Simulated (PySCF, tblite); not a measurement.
**C5H8BNS: geometry, infrared bands and NMR shifts**

What infrared bands and NMR shifts should C5H8BNS (`C#CCS[BH2-][N+]#CC`) show?

The runs use tblite 0.8.0 and PySCF 2.14.0, with density-fitted response routines of our own; the level of theory stands in each step. All values are computed, except where a source is named. Atoms count from 0, in the outputs and in this text.

### Step 1. Starting geometry

16 atoms, charge 0, multiplicity 1; geometry from: force field or distance geometry start.

Bonds of the start (Å): C0–C1 1.23, C1–C2 1.46, C2–S3 1.81, S3–B4 1.88, B4–N5 1.47, N5–C6 1.16, C6–C7 1.47, C0–H8 1.06, C2–H9 1.14, C2–H10 1.11, B4–H11 1.22, B4–H12 1.19, C7–H13 1.10, C7–H14 1.10, C7–H15 1.09.

### Step 2. Geometry optimisation with GFN2-xTB

Job settings and geometry (Å):

```
{"job": {"kind": "relax", "xc": "GFN2-xTB", "basis": "xTB"}, "charge": 0, "multiplicity": 1}
C      4.377900     0.606600     0.382000
C      3.274500     0.062700     0.301000
C      1.973400    -0.585200     0.227500
S      1.224000    -0.335900    -1.406500
B     -0.466800    -1.131200    -1.597000
N     -1.486200    -0.291300    -0.940500
C     -2.295800     0.366600    -0.422900
C     -3.331400     1.184300     0.231700
H      5.326400     1.086100     0.444900
H      1.296700    -0.055600     0.971900
H      2.066800    -1.650700     0.515700
H     -0.704700    -1.154300    -2.789300
H     -0.510600    -2.270200    -1.261700
H     -4.325500     0.709000     0.181200
H     -3.029400     1.308600     1.287300
H     -3.396900     2.159500    -0.257200
```

Run with:

```
$ OMP_NUM_THREADS=1 python probes_run.py task.json out
```

This one command runs all jobs of the session in turn.

Log:

```text
step      E/eV     max force
  0    -600.93463    3.128
  1    -600.84052    8.593
  2    -601.13104    0.588
  3    -601.15778    0.719
  4    -601.16604    2.418
  5    -601.20657    0.602
  6    -601.21934    0.511
  7    -601.24391    0.302
  8    -601.25188    0.241
  9    -601.26278    0.326
 10    -601.27141    0.324
 11    -601.28036    0.265
 12    -601.28901    0.334
 13    -601.29992    0.331
 14    -601.31080    0.324
 15    -601.32075    0.330
 16    -601.33069    0.373
 17    -601.34021    0.307
 18    -601.34864    0.271
 19    -601.35559    0.212
 20    -601.36027    0.211
 21    -601.36435    0.237
 22    -601.36877    0.214
 23    -601.37172    0.157
 24    -601.37328    0.106
 25    -601.37437    0.122
 26    -601.37550    0.130
 27    -601.37671    0.117
 28    -601.37786    0.091
 29    -601.37902    0.100
 30    -601.38049    0.144
 31    -601.38251    0.147
 32    -601.38481    0.125
 33    -601.38673    0.118
 34    -601.38831    0.101
 35    -601.38985    0.131
 36    -601.39106    0.095
 37    -601.39176    0.062
 38    -601.39214    0.042
 39    -601.39242    0.045
 40    -601.39263    0.042
 41    -601.39274    0.022
 42    -601.39279    0.018
 43    -601.39284    0.016
 44    -601.39289    0.023
 45    -601.39297    0.024
 46    -601.39305    0.024
 47    -601.39312    0.018
 48    -601.39318    0.022
 49    -601.39324    0.024
 50    -601.39331    0.021
 51    -601.39339    0.027
 52    -601.39346    0.024
 53    -601.39355    0.022
 54    -601.39364    0.025
 55    -601.39376    0.034
 56    -601.39392    0.049
 57    -601.39413    0.052
 58    -601.39435    0.037
 59    -601.39452    0.031
 60    -601.39466    0.029
 61    -601.39481    0.039
 62    -601.39499    0.043
 63    -601.39520    0.037
 64    -601.39538    0.027
 65    -601.39549    0.029
 66    -601.39557    0.028
 67    -601.39564    0.021
 68    -601.39572    0.022
 69    -601.39581    0.020
 70    -601.39589    0.026
 71    -601.39596    0.023
 72    -601.39604    0.019
 73    -601.39615    0.027
 74    -601.39629    0.031
 75    -601.39643    0.030
 76    -601.39655    0.036
 77    -601.39668    0.040
 78    -601.39688    0.039
 79    -601.39721    0.047
 80    -601.39762    0.053
 81    -601.39800    0.049
 82    -601.39828    0.050
 83    -601.39855    0.055
 84    -601.39900    0.067
 85    -601.39972    0.091
 86    -601.40060    0.102
 87    -601.40148    0.064
 88    -601.40157    0.239
 89    -601.40283    0.099
 90    -601.40339    0.085
 91    -601.40457    0.093
 92    -601.40497    0.037
 93    -601.40516    0.036
 94    -601.40525    0.046
 95    -601.40534    0.027
 96    -601.40543    0.031
 97    -601.40551    0.024
 98    -601.40554    0.012
 99    -601.40556    0.012
100    -601.40557    0.008
```

Step by step: (not every step is listed) (the energy doesn't fall at every step)

| step | energy from step 0 (eV) | largest force (eV/Å) |
| --- | --- | --- |
| 0 | 0.0000 | 3.1284 |
| 1 | 0.0941 | 8.5934 |
| 2 | -0.1964 | 0.5875 |
| 3 | -0.2232 | 0.7187 |
| 4 | -0.2314 | 2.4176 |
| 5 | -0.2719 | 0.6016 |
| 6 | -0.2847 | 0.5113 |
| 7 | -0.3093 | 0.3020 |
| 8 | -0.3173 | 0.2414 |
| 16 | -0.3961 | 0.3731 |
| 24 | -0.4387 | 0.1064 |
| 32 | -0.4502 | 0.1246 |
| 40 | -0.4580 | 0.0421 |
| 48 | -0.4586 | 0.0221 |
| 56 | -0.4593 | 0.0490 |
| 64 | -0.4608 | 0.0272 |
| 72 | -0.4614 | 0.0192 |
| 80 | -0.4630 | 0.0529 |
| 88 | -0.4669 | 0.2390 |
| 95 | -0.4707 | 0.0269 |
| 96 | -0.4708 | 0.0309 |
| 97 | -0.4709 | 0.0239 |
| 98 | -0.4709 | 0.0119 |
| 99 | -0.4709 | 0.0119 |
| 100 | -0.4709 | 0.0082 |

Close pairs (by a distance rule), those that changed most:

| bond | before (Å) | after (Å) | change (Å) |
| --- | --- | --- | --- |
| C6–C7 | 1.473 | 1.427 | -0.046 |
| S3–B4 | 1.878 | 1.921 | +0.043 |
| C2–H9 | 1.137 | 1.094 | -0.043 |
| C0–C1 | 1.233 | 1.197 | -0.036 |
| C2–S3 | 1.815 | 1.850 | +0.035 |
| B4–H11 | 1.216 | 1.182 | -0.034 |
| C1–C2 | 1.455 | 1.439 | -0.017 |
| C0–H8 | 1.065 | 1.049 | -0.016 |

The next job starts from the end point, and lists it.

### Step 3. Harmonic vibrations with GFN2-xTB

Job settings and geometry (Å):

```
{"job": {"kind": "ir", "xc": "GFN2-xTB", "basis": "xTB"}, "charge": 0, "multiplicity": 1}
C      3.870103     0.812935     0.572197
C      2.864094     0.202190     0.352227
C      1.655958    -0.523541     0.063650
S      1.083215    -0.199531    -1.664940
B     -0.455504    -1.349767    -1.697876
N     -1.448954    -0.540289    -0.966644
C     -2.071585     0.236050    -0.387041
C     -2.819301     1.223598     0.321988
H      4.754956     1.338665     0.772692
H      0.857046    -0.215097     0.744320
H      1.827513    -1.598168     0.157255
H     -0.828631    -1.466214    -2.813729
H     -0.268804    -2.355169    -1.099242
H     -3.878391     0.963753     0.324400
H     -2.463163     1.287531     1.350705
H     -2.686152     2.191998    -0.161866
```

Log:

```text
mode    cm-1     km/mol
  1     -18.1      0.10
  2      19.1      2.32
  3      43.1      2.06
  4      91.0      9.24
  5     118.0      0.56
  6     159.0      1.38
  7     221.3      1.01
  8     279.2      3.30
  9     286.4      0.06
 10     336.9      0.39
 11     363.5     12.88
 12     403.7      2.51
 13     566.3      4.29
 14     623.5     23.38
 15     632.8     19.15
 16     691.7      0.87
 17     715.6      1.22
 18     768.6      4.68
 19     852.9      0.81
 20     912.5     10.78
 21     976.3     82.50
 22     993.8     10.15
 23     999.4     15.95
 24    1012.0      2.72
 25    1071.3    150.59
 26    1115.9      2.98
 27    1148.1     27.49
 28    1199.8      8.03
 29    1367.2     32.47
 30    1406.4     15.49
 31    1408.3     16.69
 32    1415.7      2.49
 33    2287.1     14.80
 34    2366.0     77.79
 35    2496.1    123.64
 36    2535.2    104.96
 37    2916.1     17.25
 38    2944.7     12.83
 39    3000.3      2.13
 40    3001.9      1.26
 41    3007.6      0.40
 42    3399.6      4.00
```

The strongest bands and the atoms that carry them (share of the mass-weighted mode):

| cm⁻¹ | km/mol | atoms |
| --- | --- | --- |
| 624 | 23.4 | H8 62 %, C2 14 %, S3 11 %, C0 10 % |
| 976 | 82.5 | H12 39 %, H11 39 %, B4 17 % |
| 1071 | 150.6 | N5 33 %, C7 27 %, C6 15 % |
| 1148 | 27.5 | H12 46 %, H11 45 % |
| 1367 | 32.5 | H15 27 %, H14 25 %, C7 24 %, H13 23 % |
| 2366 | 77.8 | C6 59 %, N5 39 % |
| 2496 | 123.6 | H12 91 % |
| 2535 | 105.0 | H11 90 % |

### Step 4. NMR shieldings: PBE0/pcSseg-1

Settings changed since step 3:

```diff
@@ -1,2 +1,2 @@
-{"job": {"kind": "ir", "xc": "GFN2-xTB", "basis": "xTB"}, "charge": 0, "multiplicity": 1}
+{"job": {"kind": "nmr", "xc": "PBE0", "basis": "pcSseg-1"}, "charge": 0, "multiplicity": 1}
 C      3.870103     0.812935     0.572197
```

Level: GIAO PBE0/pcSseg-1 NMR shielding, non-relativistic, gas phase.

Log:

```text
coarse grid: 14168 points
cycle   1  E = -672.3949130373  dE =  1.083e+00  |g| = 5.218e-01  |ddm| = 3.819e+00
cycle   2  E = -672.2576562432  dE =  1.373e-01  |g| = 9.554e-01  |ddm| = 1.542e+00
cycle   3  E = -672.4726118733  dE = -2.150e-01  |g| = 1.884e-01  |ddm| = 8.167e-01
cycle   4  E = -672.4797631810  dE = -7.151e-03  |g| = 6.049e-02  |ddm| = 1.760e-01
cycle   5  E = -672.4804701616  dE = -7.070e-04  |g| = 1.862e-02  |ddm| = 5.751e-02
cycle   6  E = -672.4805464549  dE = -7.629e-05  |g| = 8.275e-03  |ddm| = 2.071e-02
cycle   7  E = -672.4805618069  dE = -1.535e-05  |g| = 2.512e-03  |ddm| = 7.332e-03
cycle   8  E = -672.4805634697  dE = -1.663e-06  |g| = 3.888e-04  |ddm| = 2.670e-03
final grid: 132968 points
cycle   9  E = -672.5296663199  dE = -3.885e-05  |g| = 8.642e-03  |ddm| = 4.767e-02
cycle  10  E = -672.5296602920  dE =  6.028e-06  |g| = 9.975e-03  |ddm| = 1.849e-02
cycle  11  E = -672.5296856225  dE = -2.533e-05  |g| = 1.476e-03  |ddm| = 1.094e-02
cycle  12  E = -672.5296860670  dE = -4.445e-07  |g| = 5.561e-04  |ddm| = 1.389e-03
cycle  13  E = -672.5296861356  dE = -6.867e-08  |g| = 1.351e-04  |ddm| = 5.558e-04
cycle  14  E = -672.5296861399  dE = -4.220e-09  |g| = 3.834e-05  |ddm| = 1.421e-04
cycle  15  E = -672.5296861401  dE = -2.542e-10  |g| = 2.093e-05  |ddm| = 4.544e-05
converged SCF energy = -672.5296861401

GIAO shielding tensors (ppm)
atom      isotropic    diamagn.    paramagn.     s11        s22        s33       span
  0 C      111.372     257.462    -146.090     41.415     43.298    249.402    207.986
  1 C       99.256     256.260    -157.004     -4.963      4.328    298.403    303.367
  2 C      161.650     253.221     -91.571    137.361    171.185    176.406     39.045
  3 S      490.730    1057.848    -567.118    397.475    433.826    640.889    243.414
  4 B      128.754     191.123     -62.369    118.002    129.922    138.338     20.336
  5 N       34.730     331.818    -297.088   -139.697    -99.696    343.583    483.280
  6 C       63.649     272.236    -208.587    -23.476    -12.752    227.175    250.651
  7 C      184.515     248.961     -64.445    175.427    177.725    200.395     24.969
  8 H       30.250      34.340      -4.090     25.056     25.129     40.565     15.510
  9 H       28.566      34.758      -6.192     22.121     29.904     33.673     11.553
 10 H       28.400      28.507      -0.107     22.720     28.092     34.387     11.667
 11 H       29.199      28.689       0.511     24.723     29.201     33.675      8.952
 12 H       29.505      29.964      -0.458     25.789     29.533     33.195      7.406
 13 H       29.307      23.927       5.380     24.217     26.722     36.982     12.765
 14 H       29.141      29.832      -0.691     24.105     27.659     35.660     11.554
 15 H       29.125      27.487       1.639     24.403     27.248     35.724     11.321
```

It took 56 s on 1 thread of Arm Neoverse N1, shared host; peak memory 0.82 GiB.

The references, computed at this level on geometries of the same kind, shield at (ppm): ¹H TMS 31.72, ¹³C TMS 186.9, ¹⁵N NH3 267.7, ¹¹B BF3·OEt2 100.1, ³³S CS2 504. Their shielding less the atom's gives the shift. The references are single molecules in the gas phase, so shifts against H2O, NH3, PH3, H3PO4 or CFCl3 are not on the usual liquid scales and can be off by tens of ppm. Atoms listed in one row are averaged.

| atoms | environment | σ (ppm) | δ (ppm) | δ scaled to CDCl3 |
| --- | --- | --- | --- | --- |
| C6 | nitrilium-type carbon | 63.6 | 123.3 | 118.4 |
| C1 | alkyne carbon | 99.3 | 87.7 | 83.7 |
| C0 | terminal alkyne carbon | 111.4 | 75.6 | 71.8 |
| C2 | propargylic sp3 CH2 bonded to S | 161.7 | 25.3 | 18.3 |
| C7 | methyl carbon α to a nitrile | 184.5 | 2.4 | 0.4 |
| H9, H10 | hydrogen on a propargylic sp3 CH2 bonded to S | 28.48 | 3.23 | 3.15 |
| H13, H14, H15 | hydrogen on a methyl carbon α to a nitrile | 29.19 | 2.53 | 2.49 |
| H11, H12 | hydrogen on a boron bonded to N, S | 29.35 | 2.36 | – |
| H8 | hydrogen on a terminal alkyne carbon | 30.25 | 1.47 | 1.49 |
| S3 | sulfur bonded to C, B | 491 | 13 | – |
| B4 | boron bonded to N, S, 2 H | 128.8 | -28.7 | – |
| N5 | donor nitrogen of a Lewis adduct | 34.7 | 233.0 | – |

The scaled column applies a straight-line fit of computed shieldings to shifts measured in CDCl3, with any fitted terms for Cl, Br or S neighbours (root-mean-square error 0.16 ppm for H, 1.9 ppm for C).

Charges from the same density, by scheme (e):

| atoms | Mulliken | IAO | Hirshfeld | ESP fit |
| --- | --- | --- | --- | --- |
| C0 | -0.37 | -0.25 | -0.13 | -0.43 |
| C1 | 0.23 | -0.01 | -0.05 | 0.03 |
| C2 | -0.32 | -0.34 | -0.07 | -0.18 |
| S3 | -0.20 | -0.04 | -0.11 | -0.25 |
| B4 | 0.02 | -0.32 | -0.05 | -0.09 |
| N5 | -0.29 | 0.02 | -0.01 | -0.16 |
| C6 | 0.21 | 0.24 | 0.18 | 0.44 |
| C7 | -0.19 | -0.46 | -0.06 | -0.52 |

Mayer bond orders: C0–C1 2.50, C1–C2 1.12, C2–S3 1.01, S3–B4 0.86, B4–N5 0.71, N5–C6 2.60, C6–C7 1.06.

### Step 5. Outcome

| quantity | value |
| --- | --- |
| strongest single infrared mode (GFN2-xTB) | 1071 cm⁻¹, 151 km/mol |
| zero-point energy (GFN2-xTB) | 71.7 kcal/mol |
| ¹³C shifts against TMS (PBE0/pcSseg-1) | 123.3, 87.7, 75.6, 25.3, 2.4 ppm |
| ¹H shifts against TMS (PBE0/pcSseg-1, means over atoms taken as alike) | 3.23, 2.53, 2.36, 1.47 ppm |
| ³³S shifts against CS2 (PBE0/pcSseg-1) | 13 ppm |
| ¹¹B shifts against BF3·OEt2 (PBE0/pcSseg-1) | -28.7 ppm |
| ¹⁵N shifts against NH3 (PBE0/pcSseg-1) | 233.0 ppm |

In words: The optimisation took 100 steps and gained 0.471 eV; among the close pairs (by a distance rule), C6–C7 changed most, from 1.473 to 1.427 Å. The lowest mode is slightly imaginary (18i cm⁻¹), a soft motion within the noise of the Hessian, so the minimum is not strictly shown. The strongest single mode, at 1071 cm⁻¹, is carried by N5, C7, C6. Unscaled tight-binding wavenumbers are off by several per cent, some by more. Its intensities can rank the bands wrongly. At PBE0/pcSseg-1: Shielding is most anisotropic at N5 (span 483 ppm, paramagnetic term -297 ppm).
